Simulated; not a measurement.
# VSb (zincblende): from the first guess to the electronic structure, part 2 of 4

Aim: bring VSb (zincblende) to zero pressure, then compute its bands, density of states and charges. This structure was made by substitution into a known type, so it needn't be the compound's stable form.

DFT PBEsol, scalar-relativistic, plane waves, PAW. Earlier steps stand in the parts before.

## (4) Volume 24.279 Å³/atom

Input file input.yaml:

```yaml
crystal:
  lattice:
    - [0.0, 2.8956300414, 2.8956300414]
    - [2.8956300414, 0.0, 2.8956300414]
    - [2.8956300414, 2.8956300414, 0.0]
  atoms:
    - { symbol: V, position: [0.0, 0.0, 0.0], spin: 1.8 }
    - { symbol: Sb, position: [0.25, 0.25, 0.25] }
basis:
  ecutwfc: 420
  ecutrho_ratio: 4
kpoints:
  mp_grid: { grid: [10, 10, 10] }
hamiltonian:
  xc: pbesol
scf:
  occupations: { method: gaussian, width: 0.05 }
output:
  forces: true
  stress: true
  eigenvalues: true
  populations: true
magnetization:
  spin_polarized: true
```

Launch:

```
dft run input.yaml --threads 4 --pin off --max-ram 4096MiB --backend cpu --events-out ev --progress --plain --runs-dir out
```

What it wrote:

```text
Warning: RAYON_NUM_THREADS=4 ignored (pool sized by the plan → 4); use --threads N
Engine: dft, aarch64-unknown-linux-gnu
Pseudopotentials: kind: paw
Pseudopotential: V, paw, valence charge 13, recommended cutoff 420 eV (normal), V.paw
Pseudopotential: Sb, paw, valence charge 15, recommended cutoff 420 eV (normal), Sb.paw
Functional definition: PBEsol
  exchange = pbesol_x
  correlation = pbesol_c
Crystal: 2 atoms, lattice volume = 48.558 Å³
Basis set: ecut = 420 eV, 941 PW (Γ), exchange–correlation on 60×60×60 points (8 copies of the dense FFT grid, shifted against one another)
Bands: 19, of which v1, the nominal top of the filled ones, is band 14 counted from 1 (13 counted from 0)
Symmetry: 24 space group operations
Space group: F-43m (ITA 216), of the structure as read, at distance tolerance 3.6e-5 Å
Magnetic group: BNS 216.74 (UNI 1576), of the structure as read, at distance tolerance 3.6e-5 Å
k-points: 47 of 1000 (time reversal used)
Non-local potential: V, projectors of the file, l = 0: 3, l = 1: 2, l = 2: 3, l = 3: 1
Non-local potential: Sb, projectors of the file, l = 0: 2, l = 1: 2, l = 2: 2, l = 3: 2
PAW form: soft (Blöchl's): semilocal exchange-correlation on the pseudo side does not see the compensation charge
PAW frozen core: V, regenerated for the run's functional, and the local potential with it (the file was generated under x = pbe(κ = 0.804, μ = 0.2195149727645171), c = pbe(β = 0.06672455060314922))
PAW frozen core: Sb, regenerated for the run's functional, and the local potential with it (the file was generated under x = pbe(κ = 0.804, μ = 0.2195149727645171), c = pbe(β = 0.06672455060314922))
PAW one-centre angular grid: V, 590 points (default); XC on 64 Gauss nodes
PAW one-centre angular grid: Sb, 590 points (default); XC on 64 Gauss nodes
Initial density: superposition of atomic densities (chi_scale 0.1, normalization cell)
Starting moments: Σ|m| = 1.8 μB on 1 of 2 sites
Initial wavefunctions: pseudopotential atomic-orbital guess
Functional: x = pbesol(κ = 0.804, μ = 0.12345679012345678), c = pbesol(β = 0.046)
iter 1 solved again at ethr=1.80e-3 eV; its pass at ethr=3.10e-3 eV (dr2=5.03e-1 eV) is discarded
SCF iter   1: F=—  HF=-9291.253514 eV  |F-HF|=—  |Δ(HF+E_count)|=         —  Δρ=2.04e-2 (↑1.71e-2 ↓2.04e-2)  dr2=5.06e-1  dr2_m=3.18e-2  M=1.904 μB ∫|m|=2.059 μB  β_m=0.30  ethr=1.80e-3  ⟨swp⟩=1.0  Hψ=10658  notcnv=0
Mixer restart at iter 1: flushing history
preconditioner: auto → Kerker (q_TF=auto, 2.489 Å⁻¹)  [metal: Δε(μ)=0.024 eV  Ē_g=6.291 eV  σ=0.050 eV  W_gap=0.26  n_scr=14 (ndim 8)  ℏωp=16.9 eV  f_vac=0.000  D(μ)=2.58/eV (n_scr^D=26)]
spin=Collinear: Kerker preconditioning applied to the charge; magnetization (m = ρ↑ − ρ↓) channel mixes plain (no charge-response kernel on spin).
SCF iter   2: F=—  HF=-9291.235290 eV  |F-HF|=—  |Δ(HF+E_count)|=   1.82e-2  Δρ=1.65e-2 (↑1.65e-2 ↓1.52e-2)  dr2=3.00e-1  dr2_m=4.64e-2  M=1.988 μB ∫|m|=2.186 μB  β_m=0.63  ethr=1.80e-3  ⟨swp⟩=2.0  Hψ=2198  notcnv=0
SCF iter   3: F=—  HF=-9291.476490 eV  |F-HF|=—  |Δ(HF+E_count)|=         —  Δρ=1.46e-2 (↑1.46e-2 ↓6.93e-3)  dr2=2.70e-1  dr2_m=1.86e-2  M=2.000 μB ∫|m|=2.277 μB  β_m=0.63  ethr=1.07e-3  ⟨swp⟩=2.0  Hψ=2243  notcnv=0
Mixer restart at iter 3: flushing history
SCF iter   4: F=—  HF=-9291.645032 eV  |F-HF|=—  |Δ(HF+E_count)|=   1.69e-1  Δρ=6.03e-3 (↑6.03e-3 ↓4.56e-3)  dr2=9.37e-2  dr2_m=1.72e-3  M=2.000 μB ∫|m|=2.291 μB  β_m=0.81  ethr=9.64e-4  ⟨swp⟩=2.1  Hψ=2659  notcnv=0
SCF iter   5: F=—  HF=-9291.645951 eV  |F-HF|=—  |Δ(HF+E_count)|=   9.19e-4  Δρ=1.94e-3 (↑1.73e-3 ↓1.94e-3)  dr2=1.56e-2  dr2_m=2.16e-5  M=2.000 μB ∫|m|=2.306 μB  β_m=0.89  ethr=3.35e-4  ⟨swp⟩=2.0  Hψ=2795  notcnv=0  defer=19
SCF iter   6: F=—  HF=-9291.642091 eV  |F-HF|=—  |Δ(HF+E_count)|=   3.86e-3  Δρ=3.19e-3 (↑3.19e-3 ↓1.22e-3)  dr2=9.45e-3  dr2_m=5.49e-4  M=2.000 μB ∫|m|=2.295 μB  β_m=0.94  ethr=5.55e-5  ⟨swp⟩=2.1  Hψ=2770  notcnv=0  defer=22
SCF iter   7: F=—  HF=-9291.643996 eV  |F-HF|=—  |Δ(HF+E_count)|=   1.90e-3  Δρ=3.46e-4 (↑3.16e-4 ↓3.46e-4)  dr2=4.04e-4  dr2_m=2.96e-6  M=2.000 μB ∫|m|=2.299 μB  β_m=0.97  ethr=3.38e-5  ⟨swp⟩=2.2  Hψ=2841  notcnv=0  defer=27
SCF iter   8: F=—  HF=-9291.644277 eV  |F-HF|=—  |Δ(HF+E_count)|=   2.81e-4  Δρ=1.53e-4 (↑1.53e-4 ↓1.34e-4)  dr2=6.57e-5  dr2_m=2.99e-7  M=2.000 μB ∫|m|=2.298 μB  β_m=0.99  ethr=1.44e-6  ⟨swp⟩=2.2  Hψ=2522  notcnv=0  defer=27
SCF iter   9: F=—  HF=-9291.644294 eV  |F-HF|=—  |Δ(HF+E_count)|=   1.70e-5  Δρ=7.25e-5 (↑7.25e-5 ↓5.15e-5)  dr2=1.06e-5  dr2_m=8.90e-8  M=2.000 μB ∫|m|=2.298 μB  β_m=0.92  ethr=2.35e-7  ⟨swp⟩=2.5  Hψ=2394  notcnv=0  defer=27
SCF iter  10: F=—  HF=-9291.644293 eV  |F-HF|=—  |Δ(HF+E_count)|=   8.16e-7  Δρ=1.75e-5 (↑1.75e-5 ↓1.09e-5)  dr2=5.83e-7  dr2_m=1.07e-8  M=2.000 μB ∫|m|=2.297 μB  β_m=0.96  ethr=3.78e-8  ⟨swp⟩=2.7  Hψ=2586  notcnv=0  defer=27
SCF iter  11: F=—  HF=-9291.644294 eV  |F-HF|=—  |Δ(HF+E_count)|=   1.39e-7  Δρ=2.80e-6 (↑2.80e-6 ↓2.27e-6)  dr2=1.88e-8  dr2_m=1.06e-10  M=2.000 μB ∫|m|=2.297 μB  β_m=0.98  ethr=2.08e-9  ⟨swp⟩=2.0  Hψ=2185  notcnv=0  defer=27
SCF iter  12: F=-9291.644294 eV  HF=-9291.644294 eV  |F-HF|=8.64e-9  |Δ(HF+E_count)|=   1.06e-8  Δρ=2.49e-6 (↑2.49e-6 ↓1.37e-6)  dr2=1.11e-8  dr2_m=1.68e-10  M=2.000 μB ∫|m|=2.297 μB  ethr=6.70e-11  ⟨swp⟩=3.3  Hψ=5134  notcnv=0
SCF 1 converged in 12 iterations: F = -9291.644294 eV  dr2 = 1.11e-8
SCF converged after 12 iterations
Magnetization: 2.0000 μB (15.0000 up, 13.0000 down)
Absolute magnetization: 2.3020 μB (∫|ρ↑−ρ↓|, with the PAW one-centre terms)
Spin contamination: 0.0558 ħ² per cell (⟨S²⟩ above its minimum at these occupations)
Per-site moments (μB) at R_I (Å): [(1.783588101283396, 1.0344217850231867), (-0.08216266352506577, 1.0344217850231867)]
Free energy (F): -9291.644294 eV
Harris-Foulkes:  -9291.644294 eV  (|F-HF|=8.64e-9)
Internal energy: -9291.643787 eV  (E = F + TS)
E sigma→0 (E₀):  -9291.644040 eV
Entropy (-TS):   -0.000507 eV (-0.253 meV/atom)
Fermi energy:    9.851182 eV
--- Per-component energies (eV) ---
  E_band       = -386.963134
  E_kinetic    = 547.572737
  E_local      = -3047.988104  (includes V_loc(G=0)·N_el)
  E_nonlocal   = 327.332916
  E_hartree    = 1373.490625
  E_xc         = -266.536957
  E_vxc        = -260.948601  (∫ρ·V_xc dr)
  E_paw        = -5591.372020  (= ΣΔE_a)
  E_vpaw       = -699.917350  (= ΣTr[D̂ρ^β])
  E_aug_tail   = 0.000253  (compensation charges beyond the density's cutoff)
  E_ewald      = -2634.624774
  E_core_change = 0.481536  (= ΣΔE_core)
  E_smearing   = -0.000507  (= −TS)
  E_closure    = -0.000000  (closes the sum)
  Σ components = -9291.644294   (vs F -9291.644294, Δ=0.00e0)
--- Forces (eV/Å), atoms counted from 1 ---
  atom   1  V      0.00000000    -0.00000000    -0.00000000
  atom   2  Sb     0.00000000     0.00000000     0.00000000
  max |Σ_I F_I| component: 3.01e-16 eV/Å
--- Stress (GPa, compression-positive) ---
       11.581934      -0.000000      -0.000000
       -0.000000      11.581934       0.000000
       -0.000000       0.000000      11.581934
  P = ⅓ Tr σ = 11.5819 GPa (115.819 kbar)
--- Band table (eV; the first three rows and the last of 94) ---
  k-point 0 ↑: bands = ["-54.4017", "-28.4319", "-28.4319", "-28.4319", "-18.0815", "-18.0815", "-18.0815", "-18.0567", "-18.0567", "-0.6248", "7.6854", "7.6854", "7.6854", "9.5571", "9.5571", "14.5890", "15.0158", "15.0158", "15.0158"]
  k-point 1 ↑: bands = ["-54.4016", "-28.4324", "-28.4319", "-28.4319", "-18.0830", "-18.0818", "-18.0818", "-18.0564", "-18.0564", "-0.5200", "7.5090", "7.7174", "7.7174", "9.5380", "9.5380", "13.6952", "14.6972", "14.6972", "15.1767"]
  k-point 2 ↑: bands = ["-54.4014", "-28.4337", "-28.4319", "-28.4319", "-18.0868", "-18.0823", "-18.0823", "-18.0555", "-18.0555", "-0.2232", "7.0492", "7.7917", "7.7917", "9.5159", "9.5159", "12.2695", "14.0937", "14.0937", "15.4063"]
  k-point 46 ↓: bands = ["-52.5597", "-26.6119", "-26.6097", "-26.6076", "-18.1198", "-18.1116", "-18.1069", "-18.0807", "-18.0782", "1.3428", "6.7075", "7.5633", "8.4734", "10.1775", "11.2101", "11.6956", "11.9736", "12.7691", "17.2474"]
--- Löwdin populations: 2 sites ---
  site symbol       q [e]    m [muB]
     0      V     12.5242     2.2829
     1     Sb     15.3737    -0.3337
  spilling = 0.003646 (of n_electrons = 28.000000)
```

Run time: 7 s. Hardware: 4 threads of Arm Neoverse N1, shared host; peak memory 0.48 GiB.

Read off: volume 24.279 Å³/atom, pressure 11.58 GPa, gap on the mesh 0.09 eV, moments in the atoms' spheres V 1.78; Sb -0.08 μB.

## (5) Stepping to 27.192 Å³/atom

Input file input.yaml:

```yaml
crystal:
  lattice:
    - [0.0, 3.0071083822, 3.0071083822]
    - [3.0071083822, 0.0, 3.0071083822]
    - [3.0071083822, 3.0071083822, 0.0]
  atoms:
    - { symbol: V, position: [0.0, 0.0, 0.0], spin: 1.96 }
    - { symbol: Sb, position: [0.25, 0.25, 0.25] }
basis:
  ecutwfc: 420
  ecutrho_ratio: 4
kpoints:
  mp_grid: { grid: [10, 10, 10] }
hamiltonian:
  xc: pbesol
scf:
  occupations: { method: gaussian, width: 0.05 }
output:
  forces: true
  stress: true
  eigenvalues: true
  populations: true
magnetization:
  spin_polarized: true
```

Launch:

```
dft run input.yaml --threads 4 --pin off --max-ram 4096MiB --backend cpu --events-out ev --progress --plain --runs-dir out
```

What it wrote:

```text
Warning: RAYON_NUM_THREADS=4 ignored (pool sized by the plan → 4); use --threads N
[... 7 set-up lines as earlier in the session ...]
Crystal: 2 atoms, lattice volume = 54.385 Å³
Basis set: ecut = 420 eV, 1067 PW (Γ), exchange–correlation on 60×60×60 points (8 copies of the dense FFT grid, shifted against one another)
Bands: 19, of which v1, the nominal top of the filled ones, is band 14 counted from 1 (13 counted from 0)
[... 1 set-up line as earlier in the session ...]
Space group: F-43m (ITA 216), of the structure as read, at distance tolerance 3.8e-5 Å
Magnetic group: BNS 216.74 (UNI 1576), of the structure as read, at distance tolerance 3.8e-5 Å
k-points: 47 of 1000 (time reversal used)
[... 8 set-up lines as earlier in the session ...]
Starting moments: Σ|m| = 1.96 μB on 1 of 2 sites
[... 2 set-up lines as earlier in the session ...]
iter 1 solved again at ethr=1.81e-3 eV; its pass at ethr=3.10e-3 eV (dr2=5.08e-1 eV) is discarded
SCF iter   1: F=—  HF=-9291.637430 eV  |F-HF|=—  |Δ(HF+E_count)|=         —  Δρ=1.85e-2 (↑1.63e-2 ↓1.85e-2)  dr2=5.09e-1  dr2_m=3.35e-2  M=2.000 μB ∫|m|=2.218 μB  β_m=0.30  ethr=1.81e-3  ⟨swp⟩=1.0  Hψ=10583  notcnv=0
Mixer restart at iter 1: flushing history
preconditioner: auto → Kerker (q_TF=auto, 2.443 Å⁻¹)  [metal: Δε(μ)=0.009 eV  Ē_g=5.882 eV  σ=0.050 eV  W_gap=0.10  n_scr=14 (ndim 8)  ℏωp=15.9 eV  f_vac=0.000  D(μ)=2.73/eV (n_scr^D=26)]
spin=Collinear: Kerker preconditioning applied to the charge; magnetization (m = ρ↑ − ρ↓) channel mixes plain (no charge-response kernel on spin).
SCF iter   2: F=—  HF=-9291.603697 eV  |F-HF|=—  |Δ(HF+E_count)|=   3.37e-2  Δρ=1.38e-2 (↑1.38e-2 ↓1.33e-2)  dr2=2.92e-1  dr2_m=3.02e-2  M=2.000 μB ∫|m|=2.277 μB  β_m=0.62  ethr=1.81e-3  ⟨swp⟩=2.0  Hψ=2200  notcnv=0
SCF iter   3: F=—  HF=-9291.819188 eV  |F-HF|=—  |Δ(HF+E_count)|=         —  Δρ=9.48e-3 (↑9.48e-3 ↓5.67e-3)  dr2=1.73e-1  dr2_m=7.75e-3  M=2.000 μB ∫|m|=2.379 μB  β_m=0.62  ethr=1.04e-3  ⟨swp⟩=2.0  Hψ=2283  notcnv=0
Mixer restart at iter 3: flushing history
SCF iter   4: F=—  HF=-9291.882095 eV  |F-HF|=—  |Δ(HF+E_count)|=   6.29e-2  Δρ=4.49e-3 (↑4.49e-3 ↓3.68e-3)  dr2=6.69e-2  dr2_m=9.92e-4  M=2.000 μB ∫|m|=2.392 μB  β_m=0.81  ethr=6.18e-4  ⟨swp⟩=2.0  Hψ=2587  notcnv=0
SCF iter   5: F=—  HF=-9291.873647 eV  |F-HF|=—  |Δ(HF+E_count)|=   8.45e-3  Δρ=1.25e-3 (↑1.10e-3 ↓1.25e-3)  dr2=7.10e-3  dr2_m=4.24e-5  M=2.000 μB ∫|m|=2.405 μB  β_m=0.89  ethr=2.39e-4  ⟨swp⟩=2.0  Hψ=2759  notcnv=0  defer=6
SCF iter   6: F=—  HF=-9291.873976 eV  |F-HF|=—  |Δ(HF+E_count)|=   3.29e-4  Δρ=2.04e-3 (↑2.04e-3 ↓8.20e-4)  dr2=4.95e-3  dr2_m=2.43e-4  M=2.000 μB ∫|m|=2.396 μB  β_m=0.95  ethr=2.53e-5  ⟨swp⟩=2.0  Hψ=2690  notcnv=0  defer=6
SCF iter   7: F=—  HF=-9291.874507 eV  |F-HF|=—  |Δ(HF+E_count)|=   5.31e-4  Δρ=9.32e-4 (↑9.32e-4 ↓3.54e-4)  dr2=1.04e-3  dr2_m=5.44e-5  M=2.000 μB ∫|m|=2.400 μB  β_m=0.93  ethr=1.77e-5  ⟨swp⟩=2.1  Hψ=3504  notcnv=0  defer=16
SCF iter   8: F=—  HF=-9291.874694 eV  |F-HF|=—  |Δ(HF+E_count)|=   1.87e-4  Δρ=4.52e-4 (↑4.52e-4 ↓1.82e-4)  dr2=2.77e-4  dr2_m=1.08e-5  M=2.000 μB ∫|m|=2.399 μB  β_m=0.97  ethr=3.71e-6  ⟨swp⟩=1.6  Hψ=2025  notcnv=0  defer=16
SCF iter   9: F=—  HF=-9291.874727 eV  |F-HF|=—  |Δ(HF+E_count)|=   3.26e-5  Δρ=1.56e-4 (↑1.56e-4 ↓6.65e-5)  dr2=3.56e-5  dr2_m=1.17e-6  M=2.000 μB ∫|m|=2.398 μB  β_m=0.98  ethr=9.90e-7  ⟨swp⟩=2.0  Hψ=2099  notcnv=0  defer=16
SCF iter  10: F=—  HF=-9291.874730 eV  |F-HF|=—  |Δ(HF+E_count)|=   2.56e-6  Δρ=1.59e-5 (↑1.59e-5 ↓7.97e-6)  dr2=3.22e-7  dr2_m=1.73e-8  M=2.000 μB ∫|m|=2.398 μB  β_m=0.93  ethr=1.27e-7  ⟨swp⟩=2.0  Hψ=2166  notcnv=0  defer=16
SCF iter  11: F=—  HF=-9291.874730 eV  |F-HF|=—  |Δ(HF+E_count)|=   8.98e-9  Δρ=8.42e-6 (↑8.42e-6 ↓4.75e-6)  dr2=1.51e-7  dr2_m=1.88e-9  M=2.000 μB ∫|m|=2.398 μB  β_m=0.96  ethr=1.15e-9  ⟨swp⟩=2.1  Hψ=3021  notcnv=0  defer=16
SCF iter  12: F=—  HF=-9291.874730 eV  |F-HF|=—  |Δ(HF+E_count)|=   3.21e-8  Δρ=3.61e-6 (↑3.61e-6 ↓1.84e-6)  dr2=2.59e-8  dr2_m=4.65e-10  M=2.000 μB ∫|m|=2.398 μB  β_m=0.98  ethr=5.40e-10  ⟨swp⟩=2.0  Hψ=2096  notcnv=0  defer=16
SCF iter  13: F=-9291.874730 eV  HF=-9291.874730 eV  |F-HF|=2.93e-9  |Δ(HF+E_count)|=   5.14e-9  Δρ=1.39e-6 (↑1.39e-6 ↓8.96e-7)  dr2=4.00e-9  dr2_m=3.41e-11  M=2.000 μB ∫|m|=2.398 μB  ethr=9.24e-11  ⟨swp⟩=3.0  Hψ=5753  notcnv=0
SCF 1 converged in 13 iterations: F = -9291.874730 eV  dr2 = 4.00e-9
SCF converged after 13 iterations
Magnetization: 2.0000 μB (15.0000 up, 13.0000 down)
Absolute magnetization: 2.4050 μB (∫|ρ↑−ρ↓|, with the PAW one-centre terms)
Spin contamination: 0.0751 ħ² per cell (⟨S²⟩ above its minimum at these occupations)
Per-site moments (μB) at R_I (Å): [(1.8829071440877594, 1.0742458035038092), (-0.11624507372503826, 1.0742458035038092)]
Free energy (F): -9291.874730 eV
Harris-Foulkes:  -9291.874730 eV  (|F-HF|=2.93e-9)
Internal energy: -9291.873619 eV  (E = F + TS)
E sigma→0 (E₀):  -9291.874174 eV
Entropy (-TS):   -0.001111 eV (-0.555 meV/atom)
Fermi energy:    8.278449 eV
--- Per-component energies (eV) ---
  E_band       = -427.126957
  E_kinetic    = 543.262273
  E_local      = -3200.092195  (includes V_loc(G=0)·N_el)
  E_nonlocal   = 326.720951
  E_hartree    = 1430.325839
  E_xc         = -264.813389
  E_vxc        = -258.665723  (∫ρ·V_xc dr)
  E_paw        = -5590.803887  (= ΣΔE_a)
  E_vpaw       = -699.002360  (= ΣTr[D̂ρ^β])
  E_aug_tail   = 0.000253  (compensation charges beyond the density's cutoff)
  E_ewald      = -2536.954999
  E_core_change = 0.481536  (= ΣΔE_core)
  E_smearing   = -0.001111  (= −TS)
  E_closure    = 0.000000  (closes the sum)
  Σ components = -9291.874730   (vs F -9291.874730, Δ=0.00e0)
--- Forces (eV/Å), atoms counted from 1 ---
  atom   1  V      0.00000000    -0.00000000    -0.00000000
  atom   2  Sb    -0.00000000     0.00000000    -0.00000000
  max |Σ_I F_I| component: 2.60e-16 eV/Å
--- Stress (GPa, compression-positive) ---
        1.972680       0.000000      -0.000000
       -0.000000       1.972680       0.000000
       -0.000000       0.000000       1.972680
  P = ⅓ Tr σ = 1.9727 GPa (19.727 kbar)
--- Band table (eV; the first three rows and the last of 94) ---
  k-point 0 ↑: bands = ["-56.0632", "-30.0618", "-30.0618", "-30.0618", "-19.4894", "-19.4894", "-19.4894", "-19.4675", "-19.4675", "-1.6008", "6.3910", "6.3910", "6.3910", "8.0251", "8.0251", "12.4352", "12.8004", "12.8004", "12.8004"]
  k-point 1 ↑: bands = ["-56.0632", "-30.0621", "-30.0618", "-30.0618", "-19.4901", "-19.4894", "-19.4894", "-19.4674", "-19.4674", "-1.5113", "6.2292", "6.4176", "6.4176", "8.0116", "8.0116", "11.6232", "12.5429", "12.5429", "13.0606"]
  k-point 2 ↑: bands = ["-56.0631", "-30.0630", "-30.0619", "-30.0619", "-19.4920", "-19.4895", "-19.4895", "-19.4670", "-19.4670", "-1.2595", "5.8074", "6.4793", "6.4793", "7.9985", "7.9985", "10.3923", "12.0275", "12.0275", "13.2881"]
  k-point 46 ↓: bands = ["-54.1462", "-28.1641", "-28.1630", "-28.1617", "-19.5297", "-19.5248", "-19.5214", "-19.5018", "-19.4998", "-0.0336", "5.5189", "6.2248", "7.0700", "8.8439", "9.7104", "10.2011", "10.3960", "11.1104", "15.1666"]
--- Löwdin populations: 2 sites ---
  site symbol       q [e]    m [muB]
     0      V     12.4438     2.3521
     1     Sb     15.4597    -0.3954
  spilling = 0.003447 (of n_electrons = 28.000000)
```

It took 9.6 s on 4 threads of Arm Neoverse N1, shared host; peak memory 0.5 GiB.

Result: volume 27.192 Å³/atom, pressure 1.97 GPa, gap on the mesh 0.06 eV, moments in the atoms' spheres V 1.88; Sb -0.12 μB.

(Part 2 of 4 ends here.)
